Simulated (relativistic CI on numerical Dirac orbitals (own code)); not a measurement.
# Re XXXVIII (Re³⁷⁺): levels and lines, part 2 of 2

The task is the spectrum of Re³⁷⁺: levels, purity of their labels, lifetimes and lines; runs with one setting changed show what the result hangs on.

Calculated with an in-house relativistic CI code, version 4; Dirac-Coulomb-Breit CI, KLI orbitals optimised for each configuration. The steps go on from the part before.

## 3. Without QED terms

The run's settings:

```ini
atom Re  Z=75  charge=37  electrons=38
nucleus A=187  rms_radius_fm=5.3698
hamiltonian dirac-coulomb  breit=on  qed=off  c_scale=1
orbitals kli  potential=per-configuration
slater_scale 1
correlation none
mixing on
configurations
  [Kr] 4d2
  [Kr] 4d 4f
  [Ar] 3d10 4s2 4p5 4d3
  [Ar] 3d10 4s 4p6 4d3
  [Ar] 3d10 4s2 4p5 4d2 4f
  [Ar] 3d10 4s 4p6 4d2 4f
  [Kr] 4d 5s
  [Kr] 4f 5s
  [Kr] 4d 5p
  [Kr] 4f2
  [Ar] 3d10 4s2 4p5 4f3
  [Ar] 3d10 4s 4p6 4f3
  [Kr] 4f 5p
  [Ar] 3d10 4s2 4p5 4f2 5p
  [Ar] 3d10 4s 4p6 4f2 5p
end
```

Results of the run:

```text
{
  "status": "converged",
  "levels [i, E_cm, J2, conf, term, w_term, w_jj]": [
    [0, 0, 4, "4s2 4p6 4d2", "3F", 0.7531, 0.9829],
    [1, 71164.322, 0, "4s2 4p6 4d2", "3P", 0.7463, 0.9655],
    [2, 150766.13, 6, "4s2 4p6 4d2", "3F", 0.9926, 0.9926],
    [3, 183834.36, 4, "4s2 4p6 4d2", "3P", 0.4917, 0.9815],
    [4, 194465.07, 8, "4s2 4p6 4d2", "1G", 0.6313, 0.959],
    [5, 194795.07, 2, "4s2 4p6 4d2", "3P", 0.9914, 0.9914],
    [6, 329723.48, 8, "4s2 4p6 4d2", "3F", 0.6316, 0.9591],
    [7, 353120.07, 4, "4s2 4p6 4d2", "3P", 0.4717, 0.99],
    [8, 440136.84, 0, "4s2 4p6 4d2", "1S", 0.7481, 0.9664],
    [9, 1298615.2, 4, "4s2 4p5 4d3", "3D*", 0.2522, 0.9215],
    [10, 1311195.2, 2, "4s2 4p5 4d3", "5D*", 0.3378, 0.8644],
    [11, 1328185.2, 0, "4s2 4p5 4d3", "5D*", 0.6282, 0.8929],
    "... 188 more rows left out ..."
  ],
  "n_levels_all": 1718,
  "total_energy [Ha]": -15883.756708,
  "configurations [conf, odd, states, E_av_cm, breit_Ha, qed_Ha, corr_Ha]": [
    ["4s2 4p6 4d2", 0, 45, 241099, 17.76, 12.28, "-"],
    ["4s2 4p6 4d 4f", 1, 140, 1.92808e+06, 17.73, 12.28, "-"],
    ["4s2 4p5 4d3", 1, 720, 1.94523e+06, 17.72, 12.27, "-"],
    ["4s 4p6 4d3", 0, 240, 3.39923e+06, 17.73, 12.23, "-"],
    ["4s2 4p5 4d2 4f", 0, 3780, 3.61221e+06, 17.69, 12.27, "-"],
    ["4s 4p6 4d2 4f", 1, 1260, 5.06852e+06, 17.7, 12.23, "-"],
    ["4s2 4p6 4d 5s", 0, 20, 4.2538e+06, 17.76, 12.3, "-"],
    ["4s2 4p6 4f 5s", 1, 28, 5.93788e+06, 17.73, 12.3, "-"],
    ["4s2 4p6 4d 5p", 1, 60, 4.8681e+06, 17.76, 12.28, "-"],
    ["4s2 4p6 4f2", 0, 91, 3.63631e+06, 17.71, 12.28, "-"],
    ["4s2 4p5 4f3", 0, 2184, 7.00986e+06, 17.64, 12.27, "-"],
    ["4s 4p6 4f3", 1, 728, 8.47082e+06, 17.65, 12.23, "-"],
    ["4s2 4p6 4f 5p", 0, 84, 6.5519e+06, 17.74, 12.28, "-"],
    ["4s2 4p5 4f2 5p", 0, 3276, 9.9081e+06, 17.67, 12.28, "-"],
    "... 1 more rows left out ..."
  ],
  "ionisation_energy [eV]": 1641.43
}
```

It took 0.75 s on 1 thread of Intel Xeon 6975P-C (Granite Rapids), shared host.

Shifts of the excitation energies against the main run, counted from its lowest level (eV):

```tsv
level	main run	shift
4d2 [4d3/2^2] J=0	8.82	-0.00
4d2 3F3	18.74	-0.05
4d2 [4d3/2 4d5/2] J=2	22.84	-0.05
4d2 [4d3/2 4d5/2] J=4	24.16	-0.05
4d2 3P1	24.20	-0.05
4d2 [4d5/2^2] J=4	40.98	-0.10
4d2 [4d5/2^2] J=2	43.88	-0.10
4d2 [4d5/2^2] J=0	54.67	-0.10
4p5 4d3 [4p3/2^3 4d3/2^3] J=2°	160.78	+0.22
4p5 4d3 [4p3/2^3 4d3/2^3] J=1°	162.35	+0.22
4p5 4d3 [4p3/2^3 4d3/2^3] J=0°	164.45	+0.22
4p5 4d3 [4p3/2^3 4d3/2^3] J=3°	166.07	+0.22
```

## 4. The first configuration alone

The run's settings:

```ini
atom Re  Z=75  charge=37  electrons=38
nucleus A=187  rms_radius_fm=5.3698
hamiltonian dirac-coulomb  breit=on  qed=on  c_scale=1
orbitals kli  potential=per-configuration
slater_scale 1
correlation none
mixing on
configurations
  [Kr] 4d2
end
```

Results of the run:

```text
{
  "status": "converged",
  "levels [i, E_cm, J2, conf, term, w_term, w_jj]": [
    [0, 0, 4, "4d2", "3F", 0.7608, 0.9897],
    [1, 72393.895, 0, "4d2", "3P", 0.7448, 0.9761],
    [2, 151015.07, 6, "4d2", "3F", 1, 1],
    [3, 185950.27, 4, "4d2", "3P", 0.4909, 0.9885],
    [4, 196260.52, 8, "4d2", "1G", 0.6285, 0.9637],
    [5, 198094.93, 2, "4d2", "3P", 1, 1],
    [6, 331402.74, 8, "4d2", "3F", 0.6285, 0.9637],
    [7, 355501.13, 4, "4d2", "3P", 0.4817, 0.9977],
    [8, 437759.18, 0, "4d2", "1S", 0.7448, 0.9761]
  ],
  "n_levels_all": 9,
  "total_energy [Ha]": -15871.353045,
  "configurations [conf, odd, states, E_av_cm, breit_Ha, qed_Ha, corr_Ha]": [
    ["4d2", 0, 45, 213728, 17.76, 12.28, "-"]
  ]
}
```

Wall time 0.045 s (1 thread of Intel Xeon 6975P-C (Granite Rapids), shared host).

How the levels moved (cm⁻¹, from the main run's lowest level): (levels that can't be paired are left out)

```tsv
level	main run	shift
4d2 [4d3/2^2] J=0	71178	+1215.8
4d2 3F3	151172	-156.9
4d2 [4d3/2 4d5/2] J=2	184230	+1719.8
4d2 [4d3/2 4d5/2] J=4	194883	+1377.5
4d2 3P1	195192	+2902.9
4d2 [4d5/2^2] J=4	330523	+879.4
4d2 [4d5/2^2] J=2	353928	+1573.5
4d2 [4d5/2^2] J=0	440934	-3174.7
```

## 5. What each setting moved

This closing draws on all 2 parts.

| run | time | mean size of shift, levels followed (cm⁻¹) | lowest level | ionisation energy (eV) |
| --- | --- | --- | --- | --- |
| main run | 0.98 s | 0 | 4d2 [4d3/2^2] J=2 | 1641.5 |
| without QED terms | 0.75 s | 933 | 4d2 [4d3/2^2] J=2 | 1641.4 |
| the first configuration alone | 0.045 s | 1625 | 4d2 [4d3/2^2] J=2 | - |

The tabulated theoretical ionisation energy (NIST) is 1641 eV.

## 6. Outcome

```
                                                                         quantity                                      value
                                                                     lowest level                          4d2 [4d3/2^2] J=2
                                                                 first excitation              4d2 [4d3/2^2] J=0, 71178 cm⁻¹
                                                 lowest level of the other parity  4p5 4d3 [4p3/2^3 4d3/2^3] J=2°, 160.78 eV
                                                              levels in the model                                       1718
fastest E1 line (by rate) to the lowest level among the lowest 200 of 1718 levels    5.108 nm, from 4d 4f [4d3/2 4f5/2] J=3°
                                                                ionisation energy                                  1641.5 eV
                                  ionisation energy, tabulated theoretical (NIST)                                    1641 eV
```

**Reading.** 4d2 [4d3/2^2] J=2 comes out lowest; its LS label holds 75 % and its jj label 98 %; over the low levels the means are 57 and 95 %, so jj coupling describes them better. The ionisation energy agrees with the tabulated theoretical value within its uncertainty of 4 eV. Of the changes tried, the run «the first configuration alone» moves the low levels most, by 1625 cm⁻¹ on average. Lifetimes count radiative decay inside the model alone.
